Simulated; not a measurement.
# HgH3: one candidate of a structure search

The task: take a trial cell of HgH3 to zero force and stress.

Computed with an electronic-structure code (DFT PBE, scalar-relativistic, plane waves, PAW, unless a step's input says otherwise).

## Step 1: The system as given

It takes space group P4/mmm (No. 123, tetragonal). Conventional cell: a = 4.067 Å, b = 4.067 Å, c = 3.551 Å, α = 90.00°, β = 90.00°, γ = 90.00°. Hg (site symmetry 4/mmm) is surrounded by 12 H at 2.70 to 2.88 Å. H (site symmetry 4/mmm) has 8 H at 2.70 Å and 4 Hg at 2.88 Å as nearest neighbours. H (site symmetry mmm) has 4 Hg at 2.70 Å and 4 H at 2.70 Å as nearest neighbours.

As a file:

```
Hg H
1.0
     4.06743    0.00000    0.00000
     0.00000    4.06743    0.00000
     0.00000    0.00000    3.55076
Hg H
1 3
Direct
  0.00000 0.00000 0.00000
  0.50000 0.50000 0.00000
  0.00000 0.50000 0.50000
  0.50000 0.00000 0.50000
```

A structure generator made this guess: species swapped into a database cell of Zr3Ag (P4/mmm, No. 123), with H on the Zr sites and Hg on the Ag sites. The dimensions are guesses.

## Step 2: Probe: one point on a coarse mesh

input.yaml

```yaml
crystal:
  lattice:
    - [4.06743137, 0.0, 0.0]
    - [0.0, 4.06743137, 0.0]
    - [0.0, 0.0, 3.55076254]
  atoms:
    - { symbol: Hg, position: [0.0, 0.0, 0.0] }
    - { symbol: H, position: [0.5, 0.5, 0.0] }
    - { symbol: H, position: [0.0, 0.5, 0.5] }
    - { symbol: H, position: [0.5, 0.0, 0.5] }
basis:
  ecutwfc: 420
kpoints:
  mp_grid: { grid: [4, 4, 6] }
hamiltonian:
  xc: pbe
scf:
  occupations: { method: gaussian, width: 0.1 }
  lower_state_search: "off"
output:
  forces: true
  stress: true
  eigenvalues: true
```

Run with:

```sh
$ dft run input.yaml --threads 1 --pin off --max-ram 2560MiB --backend cpu --events-out ev --progress --plain --runs-dir out
```

What it wrote, cut to the lines that bear on the results:

```text
Warning: RAYON_NUM_THREADS=1 ignored (pool sized by the plan → 1); use --threads N
[...]
Pseudopotentials: kind: paw
Pseudopotential: Hg, paw, valence charge 20, recommended cutoff 420 eV (normal), Hg.paw
Pseudopotential: H, paw, valence charge 1, recommended cutoff 420 eV (normal), H.paw
Functional definition: PBE
[...]
Crystal: 4 atoms, lattice volume = 58.744 Å³
Basis set: ecut = 420 eV, 1147 PW (Γ), exchange–correlation on 60×60×48 points (8 copies of the dense FFT grid, shifted against one another)
Bands: 16, of which v1, the nominal top of the filled ones, is band 12 counted from 1 (11 counted from 0)
Symmetry: 16 space group operations
Space group: P4/mmm (ITA 123), of the structure as read, at distance tolerance 3.9e-5 Å
[...]
E sigma→0 (E₀):  -13855.149154 eV
Entropy (-TS):   -0.002401 eV (-0.600 meV/atom)
Fermi energy:    3.458905 eV
[...]
--- Forces (eV/Å), atoms counted from 1 ---
  atom   1  Hg     0.00000000     0.00000000     0.00000000
  atom   2  H      0.00000000    -0.00000000    -0.00000000
  atom   3  H     -0.00000000     0.00000000     0.00000000
  atom   4  H     -0.00000000    -0.00000000    -0.00000000
[...]
--- Stress (GPa, compression-positive) ---
      -11.227190       0.000000      -0.000000
        0.000000     -11.227190       0.000000
       -0.000000       0.000000     -10.896200
  P = ⅓ Tr σ = -11.1169 GPa (-111.169 kbar)
--- Band table (eV; the first three rows and the last of 24) ---
  k-point 0: bands = ["-110.3299", "-58.7984", "-58.7805", "-58.7805", "-3.0698", "-2.5364", "-2.4865", "-2.0401", "-1.9844", "-1.9844", "4.1137", "4.4861", "6.7312", "8.5182", "8.5182", "11.1114"]
[...]
```

Run time: 7.2 s. Hardware: 1 thread of Intel Xeon Platinum 8488C (Sapphire Rapids), shared host; peak memory 0.44 GiB.

The probe gives pressure -11.1 GPa, largest force 0.00 eV/Å, gap on this mesh none (metal). A guess like this is first relaxed loosely on the coarse mesh.

(Part 1 of 3 ends here.)
